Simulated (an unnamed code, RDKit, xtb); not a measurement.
# C3H11FSSi2: which of the isomers drawn lies lowest?, part 2 of 2

Which of a sample of isomers of C3H11FSSi2 is the most stable in the gas at 298.15 K, and what are its properties? The sample is small against all isomers, and the most stable one of this formula need not be in it.

xtb, the unnamed code and PySCF; isolated molecules. The steps go on from the part before.

**9. The final energy**

Single points at CCSD(T)/def2-SVP + MP2/def2-TZVPP - MP2/def2-SVP on the refined geometries decide the order.

c653d, CCSD(T)/def2-SVP:

The input, input.yaml:

```yaml
crystal:
  periodic: [false, false, false]
  atoms:
    - {symbol: C, position_ang: [-2.469347, 0.404069, -3.506981]}
    - {symbol: C, position_ang: [0.091357, 0.633182, 0.391575]}
    - {symbol: C, position_ang: [-0.367229, -0.638138, 1.119428]}
    - {symbol: F, position_ang: [0.470974, -0.694140, -2.102618]}
    - {symbol: S, position_ang: [-2.373706, 0.416335, -1.684881]}
    - {symbol: Si, position_ang: [-0.271561, 0.601296, -1.438473]}
    - {symbol: Si, position_ang: [0.024286, -0.632203, 2.965738]}
    - {symbol: H, position_ang: [-2.115241, 1.354636, -3.930041]}
    - {symbol: H, position_ang: [-1.890838, -0.430973, -3.923930]}
    - {symbol: H, position_ang: [-3.527219, 0.271083, -3.768215]}
    - {symbol: H, position_ang: [0.253175, 1.777116, -2.188744]}
    - {symbol: H, position_ang: [-0.386169, 1.533640, 0.817417]}
    - {symbol: H, position_ang: [1.179321, 0.785157, 0.509546]}
    - {symbol: H, position_ang: [0.104856, -1.527115, 0.667248]}
    - {symbol: H, position_ang: [-1.454240, -0.784996, 0.997057]}
    - {symbol: H, position_ang: [1.500093, -0.498264, 3.176202]}
    - {symbol: H, position_ang: [-0.442585, -1.894729, 3.617041]}
    - {symbol: H, position_ang: [-0.647863, 0.529523, 3.628077]}
basis:
  gaussian:
    orbitals: def2-SVP
correlation:
  method: ccsd_t
  frozen_orbitals: {C: 1, S: 5, H: 0, Si: 5, F: 1}
```

The run is started by

```bash
$ dft run input.yaml --threads 2 --pin off --max-ram 5220MiB --events-out events.jsonl --progress --plain --runs-dir runs
```

Output, shortened:

```text
Warning: RAYON_NUM_THREADS=2 ignored (pool sized by the plan → 2); use --threads N
Functional definition: HF
  name "HF"
[...]
1626 factors; integrals over basis functions are off by at most 1.3e-3 eV
[...]
mean field -32502.97318766 eV, -1194.4622333401 hartree, gradient 1.0e-6 eV, S^2 0.000000; 0 other end points of the search recorded, 0 dependent functions left out
19 core orbitals not correlated: weight in the atoms' cores, before any rotation towards them, 1.000 or more for the frozen orbitals, at most 0.000 for the correlated occupied ones
reference -32502.97318766 eV, -1194.4622333401 hartree; 22, 22 occupied and 124, 124 virtual orbitals, 1626 factors
second order -25.71890386 eV of doubles, -0.00000000 eV of singles
cycle   1  -27.25454575 eV  change    -1.5e0 eV  update   1.2e-1
[...]
cycle   8  -28.12904638 eV  change    3.4e-5 eV  update   4.5e-5
perturbative correction -0.76204449 eV, -0.0280046184 hartree
Total energy: -32531.86427853 eV, -1195.5239613463 hartree
```

It took 26 s on 2 threads of Intel Xeon 6975P-C (Granite Rapids), shared host; peak memory 1.6 GiB.

**10. c653d at MP2/def2-TZVPP**

Edit input.yaml of step 9 so:

```diff
@@ -1 +1,4 @@
+basis:
+  gaussian:
+    orbitals: def2-TZVPP
 crystal:
@@ -21,7 +24,7 @@
     - {symbol: H, position_ang: [-0.647863, 0.529523, 3.628077]}
-basis:
-  gaussian:
-    orbitals: def2-SVP
+magnetization:
+  spin_polarized: false
+  initial_magnetization: 0
 correlation:
-  method: ccsd_t
+  method: mp2
   frozen_orbitals: {C: 1, S: 5, H: 0, Si: 5, F: 1}
```

The run is started by

```bash
$ dft run input.yaml --threads 2 --pin off --max-ram 5220MiB --events-out events.jsonl --progress --plain --runs-dir runs
```

Output:

```text
Warning: RAYON_NUM_THREADS=2 ignored (pool sized by the plan → 2); use --threads N
[... 2 set-up lines as earlier in the session ...]
  exchange = exact_x
  correlation = 0
2331 factors; integrals over basis functions are off by at most 1.1e-3 eV
mean field evaluation 1: about -32514.2461 eV, gradient 4.3e1 eV
mean field evaluation 2: about -32514.6363 eV, gradient 4.3e1 eV
mean field evaluation 4: about -32519.4270 eV, gradient 5.1e0 eV
mean field evaluation 8: about -32519.5231 eV, gradient 3.3e-1 eV
mean field evaluation 16: about -32519.5236 eV, gradient 1.8e-6 eV
mean field -32519.52355606 eV, -1195.0704481603 hartree, gradient 1.8e-6 eV, S^2 0.000000; 0 other end points of the search recorded, 0 dependent functions left out
19 core orbitals not correlated: weight in the atoms' cores, before any rotation towards them, 1.000 or more for the frozen orbitals, at most 0.000 for the correlated occupied ones
reference -32519.52355606 eV, -1195.0704481603 hartree; 22, 22 occupied and 363, 363 virtual orbitals, 2331 factors
second order -32.71892185 eV of doubles, -0.00000000 eV of singles
Total energy: -32552.24247790 eV, -1196.2728463606 hartree
```

Wall time 15 s (2 threads of Intel Xeon 6975P-C (Granite Rapids), shared host); peak memory 1.6 GiB.

**11. c809a at CCSD(T)/def2-SVP**

The input, input.yaml:

```yaml
crystal:
  periodic: [false, false, false]
  atoms:
    - symbol: C
      position_ang: [0.959758, 1.262376, -0.632523]
    - symbol: C
      position_ang: [-0.488664, 0.871657, -0.435813]
    - symbol: C
      position_ang: [-1.184015, 0.504704, -1.730790]
    - symbol: F
      position_ang: [-1.159939, 1.996776, 0.092244]
    - symbol: S
      position_ang: [0.173935, 0.139492, 2.753551]
    - symbol: Si
      position_ang: [-0.720555, -0.479205, 0.905807]
    - symbol: Si
      position_ang: [-0.940979, 1.946674, 3.164160]
    - symbol: H
      position_ang: [1.531641, 0.428692, -1.067129]
    - symbol: H
      position_ang: [1.425748, 1.536148, 0.325407]
    - symbol: H
      position_ang: [1.025202, 2.124075, -1.316078]
    - symbol: H
      position_ang: [-0.718447, -0.382163, -2.186798]
    - symbol: H
      position_ang: [-1.110257, 1.339269, -2.446792]
    - symbol: H
      position_ang: [-2.250325, 0.291616, -1.563228]
    - symbol: H
      position_ang: [-2.183851, -0.727503, 1.068007]
    - symbol: H
      position_ang: [-0.021226, -1.738108, 0.513530]
    - symbol: H
      position_ang: [-0.883471, 2.100200, 4.646716]
    - symbol: H
      position_ang: [-2.357152, 1.794251, 2.725951]
    - symbol: H
      position_ang: [-0.317265, 3.140139, 2.529419]
basis:
  gaussian: {orbitals: def2-SVP}
correlation: {method: ccsd_t, frozen_orbitals: {C: 1, S: 5, H: 0, Si: 5, F: 1}}
```

The run is started by

```bash
$ dft run input.yaml --threads 2 --pin off --max-ram 5220MiB --events-out events.jsonl --progress --plain --runs-dir runs
```

Output, shortened:

```text
Warning: RAYON_NUM_THREADS=2 ignored (pool sized by the plan → 2); use --threads N
[... 2 set-up lines as earlier in the session ...]
[...]
1626 factors; integrals over basis functions are off by at most 1.5e-3 eV
[...]
mean field -32501.81556320 eV, -1194.4196914258 hartree, gradient 2.9e-6 eV, S^2 0.000000; 0 other end points of the search recorded, 0 dependent functions left out
19 core orbitals not correlated: weight in the atoms' cores, before any rotation towards them, 1.000 or more for the frozen orbitals, at most 0.000 for the correlated occupied ones
reference -32501.81556320 eV, -1194.4196914258 hartree; 22, 22 occupied and 124, 124 virtual orbitals, 1626 factors
second order -25.69218833 eV of doubles, -0.00000000 eV of singles
cycle   1  -27.27625195 eV  change    -1.6e0 eV  update   1.2e-1
[...]
cycle   8  -28.17777835 eV  change    4.3e-5 eV  update   5.5e-5
perturbative correction -0.78954944 eV, -0.0290154068 hartree
Total energy: -32530.78289100 eV, -1195.4842210875 hartree
```

Run time: 26 s. Hardware: 2 threads of Intel Xeon 6975P-C (Granite Rapids), shared host; peak memory 1.6 GiB.

**12. Free energies and the winner**

Energies in kcal/mol from c653d; G adds the thermal terms to the CCSD(T)/def2-SVP + MP2/def2-TZVPP - MP2/def2-SVP energy. The columns left of the relaxed level are at the tight-binding geometries.

```
label                    SMILES     spin  GFN2-xTB  HF/STO-3G  r2SCAN-D4/def2-SVP  PBE0-D3(BJ)/def2-SVP  HF/def2-SVP  MP2/def2-SVP  CCSD(T)/def2-SVP + MP2/def2-TZVPP - MP2/def2-SVP     G  share at equilibrium     T1
c653d       CS[Si@H](F)CC[SiH3]  singlet       0.0        0.0                 0.0                   0.0          0.0           0.0                                               0.0   0.0               100.0 %  0.010
c809a     CC(C)(F)[SiH2]S[SiH3]  singlet       7.9       10.1                24.4                  23.6         26.7          27.3                                              31.0  31.1               < 0.1 %  0.011
c105a  C[C@@H](CF)[SiH2]S[SiH3]  singlet       9.4       10.0                28.3                  24.3         26.5          27.7                                              31.8  32.3               < 0.1 %  0.010
```

Lowest found: c653d, `CS[Si@H](F)CC[SiH3]`, a singlet. Some bond lengths: C2–C3 1.535 Å, C1–S5 1.825 Å, C2–Si6 1.866 Å, F4–Si6 1.634 Å, S5–Si6 2.125 Å, C3–Si7 1.887 Å, C1–H8 1.099 Å, C1–H9 1.098 Å, C1–H10 1.098 Å, Si6–H11 1.490 Å, C2–H12 1.105 Å, C2–H13 1.105 Å, C3–H14 1.103 Å, C3–H15 1.104 Å, Si7–H16 1.497 Å, Si7–H17 1.495 Å. Some angles: C2–C3–Si7 113.5°, C3–C2–Si6 113.1°, C1–S5–Si6 99.7°, C2–Si6–F4 108.9°, C2–Si6–S5 107.9°, F4–Si6–S5 109.5°, C2–C3–H14 110.2°, C2–C3–H15 110.6°, Si7–C3–H14 108.3°, Si7–C3–H15 108.3°.

```xyz
18

C    -2.4693    0.4041   -3.5070
C     0.0914    0.6332    0.3916
C    -0.3672   -0.6381    1.1194
F     0.4710   -0.6941   -2.1026
S    -2.3737    0.4163   -1.6849
Si   -0.2716    0.6013   -1.4385
Si    0.0243   -0.6322    2.9657
H    -2.1152    1.3546   -3.9300
H    -1.8908   -0.4310   -3.9239
H    -3.5272    0.2711   -3.7682
H     0.2532    1.7771   -2.1887
H    -0.3862    1.5336    0.8174
H     1.1793    0.7852    0.5095
H     0.1049   -1.5271    0.6672
H    -1.4542   -0.7850    0.9971
H     1.5001   -0.4983    3.1762
H    -0.4426   -1.8947    3.6170
H    -0.6479    0.5295    3.6281
```

**13. Summary of results**

The summary covers parts 1 to 2.

| quantity | value |
| --- | --- |
| lowest structure found | CS[Si@H](F)CC[SiH3], singlet |
| next finalist | CC(C)(F)[SiH2]S[SiH3], singlet, 31.1 kcal/mol higher in G |
| share at equilibrium, among the finalists | 100.0 % |
| funnel | 20 starts, 20 minima at GFN2-xTB, 8 screening runs, 3 relaxed, 3 ranked |

`CS[Si@H](F)CC[SiH3]` comes out lowest. The margin of 31.1 kcal/mol over the next finalist is beyond the usual error of the last level; it says nothing of structures that weren't ranked. GFN2-xTB, HF/STO-3G, r2SCAN-D4/def2-SVP, PBE0-D3(BJ)/def2-SVP, HF/def2-SVP and MP2/def2-SVP already put its bonding pattern lowest among the structures in one piece. 6 minima inside the window were never screened. Lowest found is not proven lowest: the search is finite, and each finalist counts with one conformer. Only 5 drawn patterns were tried, so whole families of isomers are missing, and the result ranks this sample alone.
